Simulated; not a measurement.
**C6H12O4Zn2: relaxing the atoms, batch in weak fields and harmonic vibrations**

The task, for C6H12O4Zn2: 4 runs in a chain (relaxing the atoms, batch in weak fields and harmonic vibrations).

Computed with an electronic-structure code (DFT B3LYP, Gaussian basis def2-svp, and further levels as typed in the inputs, unless a step's input says otherwise).

1 further run of the same task is left out (it didn't finish).

## (1) The structure to begin with

Bond lengths (14 of 20 bonds, heavy atoms first): C1–O2 1.265 Å, C1–O3 1.265 Å, C1–C4 1.510 Å, C8–O9 1.265 Å, C8–O10 1.265 Å, C8–C11 1.510 Å, Zn15–C16 1.940 Å, Zn20–C21 1.940 Å, C4–H5 1.090 Å, C4–H6 1.090 Å, C4–H7 1.090 Å, C11–H12 1.090 Å, C11–H13 1.090 Å, C11–H14 1.090 Å. Angles (14 of 30 angles, heavy atoms first): O2–C1–O3 124.0°, O2–C1–C4 118.0°, O3–C1–C4 118.0°, O9–C8–O10 124.0°, O9–C8–C11 118.0°, O10–C8–C11 118.0°, C1–C4–H5 109.5°, C1–C4–H6 109.5°, C1–C4–H7 109.5°, C8–C11–H12 109.5°, C8–C11–H13 109.5°, C8–C11–H14 109.5°, Zn15–C16–H17 109.5°, Zn15–C16–H18 109.5°.

Structure file:

```xyz
24

C     0.0000    2.5500    0.0000
O     1.1169    1.9561    0.0000
O    -1.1169    1.9561    0.0000
C     0.0000    4.0600    0.0000
H     0.9621    4.4238   -0.3608
H    -0.7935    4.4238   -0.6528
H    -0.1686    4.4238    1.0136
C     0.0000   -2.5500    0.0000
O     1.1169   -1.9561    0.0000
O    -1.1169   -1.9561    0.0000
C     0.0000   -4.0600    0.0000
H    -0.9621   -4.4238    0.3608
H     0.1686   -4.4238   -1.0135
H     0.7935   -4.4238    0.6528
Zn    2.3500    0.0000    0.0000
C     4.2900    0.0000    0.0000
H     4.6539   -0.8713    0.5446
H     4.6539   -0.0360   -1.0269
H     4.6539    0.9073    0.4823
Zn   -2.3500    0.0000    0.0000
C    -4.2900    0.0000    0.0000
H    -4.6539    0.8713   -0.5446
H    -4.6539   -0.9073   -0.4823
H    -4.6539    0.0360    1.0269
```

## (2) Relaxing the atoms: C6H12O4Zn2

input.yaml reads:

```yaml
relax:
  f_tol: 0.001
  max_steps: 200
crystal:
  periodic: [false, false, false]
  atoms:
    - { symbol: C, position_ang: [0.0, 2.55, 0.0] }
    - { symbol: O, position_ang: [1.11693, 1.95612, 0.0] }
    - { symbol: O, position_ang: [-1.11693, 1.95612, 0.0] }
    - { symbol: C, position_ang: [0.0, 4.06, 0.0] }
    - { symbol: H, position_ang: [0.96206, 4.42385, -0.36077] }
    - { symbol: H, position_ang: [-0.79347, 4.42385, -0.65278] }
    - { symbol: H, position_ang: [-0.16858, 4.42385, 1.01356] }
    - { symbol: C, position_ang: [0.0, -2.55, 0.0] }
    - { symbol: O, position_ang: [1.11693, -1.95612, 0.0] }
    - { symbol: O, position_ang: [-1.11693, -1.95612, 0.0] }
    - { symbol: C, position_ang: [0.0, -4.06, 0.0] }
    - { symbol: H, position_ang: [-0.96206, -4.42385, 0.36077] }
    - { symbol: H, position_ang: [0.1686, -4.42385, -1.01355] }
    - { symbol: H, position_ang: [0.79346, -4.42385, 0.65279] }
    - { symbol: Zn, position_ang: [2.35, 0.0, 0.0] }
    - { symbol: C, position_ang: [4.29, 0.0, 0.0] }
    - { symbol: H, position_ang: [4.65385, -0.8713, 0.54456] }
    - { symbol: H, position_ang: [4.65385, -0.03595, -1.02685] }
    - { symbol: H, position_ang: [4.65385, 0.90725, 0.4823] }
    - { symbol: Zn, position_ang: [-2.35, 0.0, 0.0] }
    - { symbol: C, position_ang: [-4.29, 0.0, 0.0] }
    - { symbol: H, position_ang: [-4.65385, 0.8713, -0.54456] }
    - { symbol: H, position_ang: [-4.65385, -0.90726, -0.48228] }
    - { symbol: H, position_ang: [-4.65385, 0.03597, 1.02685] }
basis:
  gaussian: { orbitals: def2-svp }
hamiltonian:
  xc: { name: B3LYP }
```

Command:

```
$ dft run input.yaml --threads 6 --pin off --max-ram 10240MiB --backend cpu --events-out ev --progress --plain --runs-dir out
```

The log of the run:

```text
Warning: RAYON_NUM_THREADS=6 ignored (pool sized by the plan → 6); use --threads N
The last accepted step is kept in <dir> (removed where the run ends without a failure and the disk answers)
Engine: dft, x86_64-unknown-linux-gnu
Functional definition: B3LYP
  parameter a0 = 0.2
  parameter ax = 0.72
  parameter ac = 0.81
  exchange = (1 - a0 - ax)*slater_x + ax*b88_x + a0*exact_x
  correlation = (1 - ac)*vwn_rpa_c + ac*lyp_c
2849 factors; integrals over basis functions are off by at most 3.4e-4 eV
mean field evaluation 1: about -111395.7415 eV, gradient 1.2e2 eV
mean field evaluation 2: about -111363.3230 eV, gradient 1.7e2 eV
mean field evaluation 4: about -111425.6135 eV, gradient 8.4e0 eV
mean field evaluation 8: about -111425.8789 eV, gradient 7.9e-1 eV
mean field evaluation 16: about -111425.8801 eV, gradient 9.5e-5 eV
mean field -111425.88006827 eV, -4094.8255653348 hartree, gradient 2.0e-5 eV, S^2 0.000000; 0 other end points of the search recorded, 0 dependent functions left out
[... from here on, the SCF cycles and remarks between the steps are left out, and one step in 5 is shown ...]
relax step   1: F+E_penalty+E_count = -111425.88006827 eV  Δ(F+E_penalty+E_count) = +0.000e0 eV  max|allowed force component| = 2.096e0 eV/Å  Δτ_max = 0.0000 Å  (31 SCF iters, accepted)
relax step   2: F+E_penalty+E_count = -111427.25750945 eV  Δ(F+E_penalty+E_count) = -1.377e0 eV  max|allowed force component| = 8.459e-1 eV/Å  Δτ_max = 0.1943 Å  (32 SCF iters, accepted)
relax step   5: F+E_penalty+E_count = -111427.51603456 eV  Δ(F+E_penalty+E_count) = -1.427e-1 eV  max|allowed force component| = 1.412e-1 eV/Å  Δτ_max = 0.0710 Å  (31 SCF iters, accepted)
relax step  10: F+E_penalty+E_count = -111427.52023656 eV  Δ(F+E_penalty+E_count) = -6.835e-5 eV  max|allowed force component| = 1.460e-2 eV/Å  Δτ_max = 0.0246 Å  (32 SCF iters, accepted)
relax step  15: F+E_penalty+E_count = -111427.52106884 eV  Δ(F+E_penalty+E_count) = -3.458e-4 eV  max|allowed force component| = 4.354e-2 eV/Å  Δτ_max = 0.0507 Å  (31 SCF iters, accepted)
relax step  20: F+E_penalty+E_count = -111427.52422578 eV  Δ(F+E_penalty+E_count) = -1.140e-3 eV  max|allowed force component| = 1.498e-1 eV/Å  Δτ_max = 0.0174 Å  (32 SCF iters, accepted)
relax step  25: F+E_penalty+E_count = -111427.54917434 eV  Δ(F+E_penalty+E_count) = -7.233e-3 eV  max|allowed force component| = 1.780e-1 eV/Å  Δτ_max = 0.0604 Å  (32 SCF iters, accepted)
relax step  30: F+E_penalty+E_count = -111427.60130127 eV  Δ(F+E_penalty+E_count) = -1.346e-2 eV  max|allowed force component| = 2.856e-1 eV/Å  Δτ_max = 0.1444 Å  (31 SCF iters, accepted)
relax step  35: F+E_penalty+E_count = -111427.63083787 eV  Δ(F+E_penalty+E_count) = -3.694e-3 eV  max|allowed force component| = 7.862e-2 eV/Å  Δτ_max = 0.0761 Å  (33 SCF iters, accepted)
relax step  40: F+E_penalty+E_count = -111427.63241893 eV  Δ(F+E_penalty+E_count) = -1.973e-4 eV  max|allowed force component| = 2.813e-2 eV/Å  Δτ_max = 0.0531 Å  (31 SCF iters, accepted)
relax step  45: F+E_penalty+E_count = -111427.63326619 eV  Δ(F+E_penalty+E_count) = -9.322e-5 eV  max|allowed force component| = 4.218e-2 eV/Å  Δτ_max = 0.0626 Å  (31 SCF iters, accepted)
relax step  50: F+E_penalty+E_count = -111427.63391503 eV  Δ(F+E_penalty+E_count) = -2.022e-4 eV  max|allowed force component| = 1.794e-2 eV/Å  Δτ_max = 0.0076 Å  (26 SCF iters, accepted)
relax step  55: F+E_penalty+E_count = -111427.63464646 eV  Δ(F+E_penalty+E_count) = -2.533e-4 eV  max|allowed force component| = 2.500e-2 eV/Å  Δτ_max = 0.0481 Å  (32 SCF iters, accepted)
relax step  60: F+E_penalty+E_count = -111427.63688440 eV  Δ(F+E_penalty+E_count) = -9.262e-4 eV  max|allowed force component| = 2.848e-2 eV/Å  Δτ_max = 0.0474 Å  (33 SCF iters, accepted)
relax step  65: F+E_penalty+E_count = -111427.67018165 eV  Δ(F+E_penalty+E_count) = -8.843e-3 eV  max|allowed force component| = 3.247e-1 eV/Å  Δτ_max = 0.1041 Å  (33 SCF iters, accepted)
relax step  70: F+E_penalty+E_count = -111427.72685921 eV  Δ(F+E_penalty+E_count) = -1.062e-2 eV  max|allowed force component| = 3.666e-1 eV/Å  Δτ_max = 0.0922 Å  (32 SCF iters, accepted)
relax step  75: F+E_penalty+E_count = -111427.76614750 eV  Δ(F+E_penalty+E_count) = -7.962e-3 eV  max|allowed force component| = 3.484e-2 eV/Å  Δτ_max = 0.0556 Å  (33 SCF iters, accepted)
relax step  80: F+E_penalty+E_count = -111427.78785232 eV  Δ(F+E_penalty+E_count) = -3.602e-3 eV  max|allowed force component| = 1.847e-1 eV/Å  Δτ_max = 0.1994 Å  (32 SCF iters, accepted)
relax step  85: F+E_penalty+E_count = -111427.79384624 eV  Δ(F+E_penalty+E_count) = -3.609e-4 eV  max|allowed force component| = 1.041e-1 eV/Å  Δτ_max = 0.0851 Å  (32 SCF iters, accepted)
relax step  90: F+E_penalty+E_count = -111427.79535545 eV  Δ(F+E_penalty+E_count) = -2.264e-4 eV  max|allowed force component| = 2.512e-2 eV/Å  Δτ_max = 0.0140 Å  (34 SCF iters, accepted)
relax step  95: F+E_penalty+E_count = -111427.79577519 eV  Δ(F+E_penalty+E_count) = -4.788e-5 eV  max|allowed force component| = 9.562e-3 eV/Å  Δτ_max = 0.0057 Å  (26 SCF iters, accepted)
relax step 100: F+E_penalty+E_count = -111427.79606653 eV  Δ(F+E_penalty+E_count) = -5.572e-5 eV  max|allowed force component| = 7.742e-3 eV/Å  Δτ_max = 0.0082 Å  (25 SCF iters, accepted)
relax step 105: F+E_penalty+E_count = -111427.79634238 eV  Δ(F+E_penalty+E_count) = -8.178e-5 eV  max|allowed force component| = 2.850e-2 eV/Å  Δτ_max = 0.0314 Å  (33 SCF iters, accepted)
relax step 110: F+E_penalty+E_count = -111427.79660831 eV  Δ(F+E_penalty+E_count) = +5.729e-5 eV  max|allowed force component| = 6.634e-2 eV/Å  Δτ_max = 0.0316 Å  (34 SCF iters, rejected (line search))
relax step 115: F+E_penalty+E_count = -111427.79702201 eV  Δ(F+E_penalty+E_count) = +7.194e-7 eV  max|allowed force component| = 5.226e-2 eV/Å  Δτ_max = 0.0332 Å  (32 SCF iters, rejected (line search))
relax step 120: F+E_penalty+E_count = -111427.79737167 eV  Δ(F+E_penalty+E_count) = -4.800e-5 eV  max|allowed force component| = 2.057e-2 eV/Å  Δτ_max = 0.0170 Å  (25 SCF iters, accepted)
relax step 125: F+E_penalty+E_count = -111427.79766923 eV  Δ(F+E_penalty+E_count) = -5.817e-5 eV  max|allowed force component| = 2.768e-2 eV/Å  Δτ_max = 0.0385 Å  (33 SCF iters, accepted)
relax step 130: F+E_penalty+E_count = -111427.79787938 eV  Δ(F+E_penalty+E_count) = -2.404e-5 eV  max|allowed force component| = 1.539e-2 eV/Å  Δτ_max = 0.0094 Å  (25 SCF iters, accepted)
relax step 135: F+E_penalty+E_count = -111427.79801180 eV  Δ(F+E_penalty+E_count) = -2.910e-5 eV  max|allowed force component| = 5.394e-3 eV/Å  Δτ_max = 0.0036 Å  (25 SCF iters, accepted)
relax step 140: F+E_penalty+E_count = -111427.79806297 eV  Δ(F+E_penalty+E_count) = -9.125e-6 eV  max|allowed force component| = 5.281e-3 eV/Å  Δτ_max = 0.0115 Å  (25 SCF iters, accepted)
relax step 145: F+E_penalty+E_count = -111427.79808488 eV  Δ(F+E_penalty+E_count) = -6.773e-6 eV  max|allowed force component| = 6.085e-3 eV/Å  Δτ_max = 0.0146 Å  (25 SCF iters, accepted)
relax step 150: F+E_penalty+E_count = -111427.79809560 eV  Δ(F+E_penalty+E_count) = -1.424e-6 eV  max|allowed force component| = 2.097e-3 eV/Å  Δτ_max = 0.0062 Å  (24 SCF iters, accepted)
relax step 155: F+E_penalty+E_count = -111427.79810183 eV  Δ(F+E_penalty+E_count) = -1.737e-6 eV  max|allowed force component| = 4.669e-3 eV/Å  Δτ_max = 0.0079 Å  (24 SCF iters, accepted)
relax step 160: F+E_penalty+E_count = -111427.79811019 eV  Δ(F+E_penalty+E_count) = -2.513e-6 eV  max|allowed force component| = 2.658e-3 eV/Å  Δτ_max = 0.0073 Å  (24 SCF iters, accepted)
relax step 165: F+E_penalty+E_count = -111427.79811973 eV  Δ(F+E_penalty+E_count) = -2.154e-6 eV  max|allowed force component| = 3.269e-3 eV/Å  Δτ_max = 0.0011 Å  (21 SCF iters, accepted)
relax step 170: F+E_penalty+E_count = -111427.79812856 eV  Δ(F+E_penalty+E_count) = -9.611e-7 eV  max|allowed force component| = 6.323e-3 eV/Å  Δτ_max = 0.0129 Å  (24 SCF iters, accepted)
relax step 175: F+E_penalty+E_count = -111427.79813559 eV  Δ(F+E_penalty+E_count) = -2.790e-6 eV  max|allowed force component| = 3.823e-3 eV/Å  Δτ_max = 0.0186 Å  (24 SCF iters, accepted)
relax step 180: F+E_penalty+E_count = -111427.79813989 eV  Δ(F+E_penalty+E_count) = -1.464e-6 eV  max|allowed force component| = 2.882e-3 eV/Å  Δτ_max = 0.0125 Å  (24 SCF iters, accepted)
relax step 185: F+E_penalty+E_count = -111427.79813822 eV  Δ(F+E_penalty+E_count) = +4.529e-6 eV  max|allowed force component| = 1.066e-2 eV/Å  Δτ_max = 0.0137 Å  (24 SCF iters, rejected (line search))
relax step 190: F+E_penalty+E_count = -111427.79814412 eV  Δ(F+E_penalty+E_count) = +1.584e-7 eV  max|allowed force component| = 2.489e-3 eV/Å  Δτ_max = 0.0016 Å  (21 SCF iters, rejected (line search))
relax step 192: F+E_penalty+E_count = -111427.79814446 eV  Δ(F+E_penalty+E_count) = -6.823e-8 eV  max|allowed force component| = 4.344e-4 eV/Å  Δτ_max = 0.0026 Å  (21 SCF iters, accepted)
[... 2 lines left out ...]
mean field -111427.79814446 eV, -4094.8960533345 hartree, gradient 3.5e-5 eV, S^2 0.000000; 1 other end points of the search recorded, 0 dependent functions left out
[... 2 lines left out ...]
Total energy: -111427.79855467 eV, -4094.8960684094 hartree
Atom 0 at    -0.071367     1.981518     0.768370 Å, force    -0.000045     0.000046     0.000113 eV/Å
Atom 1 at     1.036027     1.543799     0.323564 Å, force     0.000004    -0.000252    -0.000184 eV/Å
Atom 2 at    -1.197654     1.461426     0.579187 Å, force    -0.000032    -0.000068    -0.000100 eV/Å
Atom 3 at    -0.004869     3.261825     1.574603 Å, force     0.000079     0.000126     0.000136 eV/Å
Atom 4 at     0.808378     3.197924     2.312159 Å, force     0.000005    -0.000018    -0.000013 eV/Å
Atom 5 at     0.240491     4.094125     0.895055 Å, force    -0.000015     0.000041    -0.000027 eV/Å
Atom 6 at    -0.962505     3.466789     2.068247 Å, force    -0.000036     0.000007    -0.000037 eV/Å
Atom 7 at    -0.371329    -1.790566     0.810038 Å, force    -0.000029    -0.000192    -0.000307 eV/Å
Atom 8 at     0.093928    -1.205318    -0.240489 Å, force     0.000043    -0.000016     0.000166 eV/Å
Atom 9 at    -1.542475    -1.564653     1.171279 Å, force    -0.000021     0.000081     0.000065 eV/Å
Atom 10 at     0.516964    -2.738106     1.575056 Å, force     0.000047    -0.000022     0.000031 eV/Å
Atom 11 at    -0.044492    -3.237687     2.373407 Å, force     0.000026     0.000063     0.000050 eV/Å
Atom 12 at     0.948622    -3.481119     0.887741 Å, force    -0.000028     0.000072    -0.000033 eV/Å
Atom 13 at     1.355465    -2.175166     2.016739 Å, force     0.000002    -0.000102     0.000082 eV/Å
Atom 14 at     1.629143    -0.002749    -0.712409 Å, force    -0.000058     0.000168     0.000077 eV/Å
Atom 15 at     3.170074    -0.389571    -1.863125 Å, force    -0.000240     0.000002     0.000434 eV/Å
Atom 16 at     3.870672    -1.078620    -1.363702 Å, force     0.000269    -0.000198     0.000089 eV/Å
Atom 17 at     2.844804    -0.867066    -2.801225 Å, force    -0.000119    -0.000104    -0.000388 eV/Å
Atom 18 at     3.719458     0.530500    -2.115825 Å, force     0.000176     0.000296    -0.000162 eV/Å
Atom 19 at    -1.983860    -0.145279    -0.314583 Å, force     0.000002     0.000097     0.000009 eV/Å
Atom 20 at    -3.311208    -0.207240    -1.768020 Å, force    -0.000113    -0.000018    -0.000024 eV/Å
Atom 21 at    -2.992545     0.400632    -2.630609 Å, force     0.000010    -0.000018     0.000008 eV/Å
Atom 22 at    -3.468188    -1.239770    -2.118785 Å, force     0.000039    -0.000003    -0.000002 eV/Å
Atom 23 at    -4.283525     0.184382    -1.426633 Å, force     0.000034     0.000011     0.000018 eV/Å
Dipole moment:     0.456314     0.005486     0.371785 e Å
```

It took 65 min on 6 threads of Intel Xeon at 2.50GHz (Skylake/Cascade Lake), shared host; peak memory 1.4 GiB.

The steps of the relaxation:

```csv
step,energy from step 1 (eV),largest force component (eV/Å)
1,0.0000,2.0955
2,-1.3774,0.8459
3,-1.4933,0.9976
4,-1.4816,0.9843
5,-1.6360,0.1412
6,-1.6392,0.0791
7,-1.6400,0.0343
8,-1.6401,0.0065
9,-1.6401,0.0059
10,-1.6402,0.0146
11,-1.6402,0.0225
12,-1.6403,0.0673
13,-1.6404,0.0412
14,-1.6407,0.0236
15,-1.6410,0.0435
16,-1.6413,0.0769
17,-1.6418,0.0975
18,-1.6425,0.1453
19,-1.6430,0.1787
20,-1.6442,0.1498
21,-1.6479,0.1403
22,-1.6447,0.5099
23,-1.6536,0.1249
24,-1.6619,0.2285
25,-1.6691,0.1780
26,-1.6770,0.4603
27,-1.6679,0.7806
28,-1.6910,0.2613
29,-1.7078,0.0745
30,-1.7212,0.2856
31,-1.7290,0.3083
32,-1.7384,0.2259
33,-1.7471,0.1637
34,-1.7428,0.2941
35,-1.7508,0.0786
36,-1.7515,0.0794
37,-1.7520,0.0273
38,-1.7521,0.0118
39,-1.7522,0.0072
40,-1.7524,0.0281
41,-1.7525,0.0171
42,-1.7527,0.0495
43,-1.7530,0.0106
44,-1.7531,0.0046
45,-1.7532,0.0422
46,-1.7531,0.0828
47,-1.7535,0.0139
48,-1.7536,0.0091
49,-1.7536,0.0473
50,-1.7538,0.0179
51,-1.7540,0.0088
52,-1.7536,0.0958
53,-1.7543,0.0207
54,-1.7529,0.1132
55,-1.7546,0.0250
56,-1.7549,0.0221
57,-1.7549,0.0677
58,-1.7551,0.0605
59,-1.7559,0.0331
60,-1.7568,0.0285
61,-1.7590,0.2123
62,-1.7630,0.2222
63,-1.7730,0.2834
64,-1.7813,0.3541
65,-1.7901,0.3247
66,-1.8024,0.2950
67,-1.8138,0.1957
68,-1.8288,0.3391
69,-1.8362,0.4486
70,-1.8468,0.3666
71,-1.8577,0.2830
72,-1.8666,0.3300
73,-1.8705,0.6073
74,-1.8781,0.3513
75,-1.8861,0.0348
76,-1.8921,0.0780
77,-1.8957,0.3346
78,-1.8999,0.1312
79,-1.9042,0.0884
80,-1.9078,0.1847
81,-1.9099,0.1482
82,-1.9115,0.1032
83,-1.9125,0.0474
84,-1.9134,0.0577
85,-1.9138,0.1041
86,-1.9142,0.0540
87,-1.9146,0.0219
88,-1.9150,0.0375
89,-1.9151,0.0438
90,-1.9153,0.0251
91,-1.9154,0.0159
92,-1.9155,0.0107
93,-1.9156,0.0205
94,-1.9157,0.0141
95,-1.9157,0.0096
96,-1.9158,0.0092
97,-1.9159,0.0110
98,-1.9159,0.0240
99,-1.9159,0.0077
100,-1.9160,0.0077
101,-1.9161,0.0164
102,-1.9161,0.0195
103,-1.9161,0.0131
104,-1.9162,0.0158
105,-1.9163,0.0285
106,-1.9163,0.0236
107,-1.9164,0.0283
108,-1.9165,0.0280
109,-1.9166,0.0300
110,-1.9165,0.0663
111,-1.9167,0.0210
112,-1.9168,0.0206
113,-1.9169,0.0241
114,-1.9170,0.0289
115,-1.9170,0.0523
116,-1.9171,0.0201
117,-1.9170,0.0539
118,-1.9172,0.0165
119,-1.9173,0.0192
120,-1.9173,0.0206
121,-1.9173,0.0429
122,-1.9174,0.0402
123,-1.9175,0.0172
124,-1.9175,0.0155
125,-1.9176,0.0277
126,-1.9176,0.0196
127,-1.9177,0.0118
128,-1.9177,0.0154
129,-1.9178,0.0187
130,-1.9178,0.0154
131,-1.9179,0.0114
132,-1.9179,0.0190
133,-1.9179,0.0154
134,-1.9179,0.0143
135,-1.9179,0.0054
136,-1.9180,0.0063
137,-1.9180,0.0101
138,-1.9180,0.0080
139,-1.9180,0.0050
140,-1.9180,0.0053
141,-1.9180,0.0053
142,-1.9180,0.0046
143,-1.9180,0.0166
144,-1.9180,0.0129
145,-1.9180,0.0061
146,-1.9180,0.0043
147,-1.9180,0.0038
148,-1.9180,0.0028
149,-1.9180,0.0024
150,-1.9180,0.0021
151,-1.9180,0.0022
152,-1.9180,0.0020
153,-1.9180,0.0044
154,-1.9180,0.0416
155,-1.9180,0.0047
156,-1.9180,0.0261
157,-1.9180,0.0042
158,-1.9180,0.0023
159,-1.9180,0.0280
160,-1.9180,0.0027
161,-1.9180,0.0186
162,-1.9180,0.0024
163,-1.9180,0.0083
164,-1.9181,0.0051
165,-1.9181,0.0033
166,-1.9181,0.0025
167,-1.9181,0.0028
168,-1.9181,0.0106
169,-1.9181,0.0033
170,-1.9181,0.0063
171,-1.9181,0.0067
172,-1.9181,0.0031
173,-1.9181,0.0032
174,-1.9181,0.0014
175,-1.9181,0.0038
176,-1.9181,0.0047
177,-1.9181,0.0077
178,-1.9181,0.0049
179,-1.9181,0.0024
180,-1.9181,0.0029
181,-1.9181,0.0017
182,-1.9181,0.0019
183,-1.9181,0.0018
184,-1.9181,0.0022
185,-1.9181,0.0107
186,-1.9181,0.0029
187,-1.9181,0.0079
188,-1.9181,0.0011
189,-1.9181,0.0008
190,-1.9181,0.0025
191,-1.9181,0.0005
192,-1.9181,0.0004
```

Step 1 is the start. Steps 4, 22, 27, 34, 46, 52, 54, 110 and more were tried and not accepted.

Before: Bond lengths (14 of 20 bonds, heavy atoms first): C1–O2 1.265 Å, C1–O3 1.265 Å, C1–C4 1.510 Å, C8–O9 1.265 Å, C8–O10 1.265 Å, C8–C11 1.510 Å, Zn15–C16 1.940 Å, Zn20–C21 1.940 Å, C4–H5 1.090 Å, C4–H6 1.090 Å, C4–H7 1.090 Å, C11–H12 1.090 Å, C11–H13 1.090 Å, C11–H14 1.090 Å. Angles (14 of 30 angles, heavy atoms first): O2–C1–O3 124.0°, O2–C1–C4 118.0°, O3–C1–C4 118.0°, O9–C8–O10 124.0°, O9–C8–C11 118.0°, O10–C8–C11 118.0°, C1–C4–H5 109.5°, C1–C4–H6 109.5°, C1–C4–H7 109.5°, C8–C11–H12 109.5°, C8–C11–H13 109.5°, C8–C11–H14 109.5°, Zn15–C16–H17 109.5°, Zn15–C16–H18 109.5°.

After: Bond lengths (14 of 24 bonds, heavy atoms first): C1–O2 1.271 Å, C1–O3 1.255 Å, C1–C4 1.514 Å, C8–O9 1.289 Å, C8–O10 1.246 Å, C8–C11 1.507 Å, O2–Zn15 1.954 Å, O9–Zn15 2.006 Å, Zn15–C16 1.962 Å, O3–Zn20 2.000 Å, O10–Zn20 2.102 Å, Zn20–C21 1.969 Å, C4–H5 1.100 Å, C4–H6 1.102 Å. Angles (14 of 40 angles, heavy atoms first): C1–O2–Zn15 136.3°, O2–C1–O3 125.9°, O2–C1–C4 116.0°, O3–C1–C4 118.0°, C1–O3–Zn20 138.9°, C8–O9–Zn15 137.7°, O9–C8–O10 119.5°, O9–C8–C11 119.1°, O10–C8–C11 121.4°, C8–O10–Zn20 96.6°, O2–Zn15–O9 96.7°, O2–Zn15–C16 134.9°, O9–Zn15–C16 128.4°, O3–Zn20–O10 98.3°.

(Continued in part 2 of 2.)
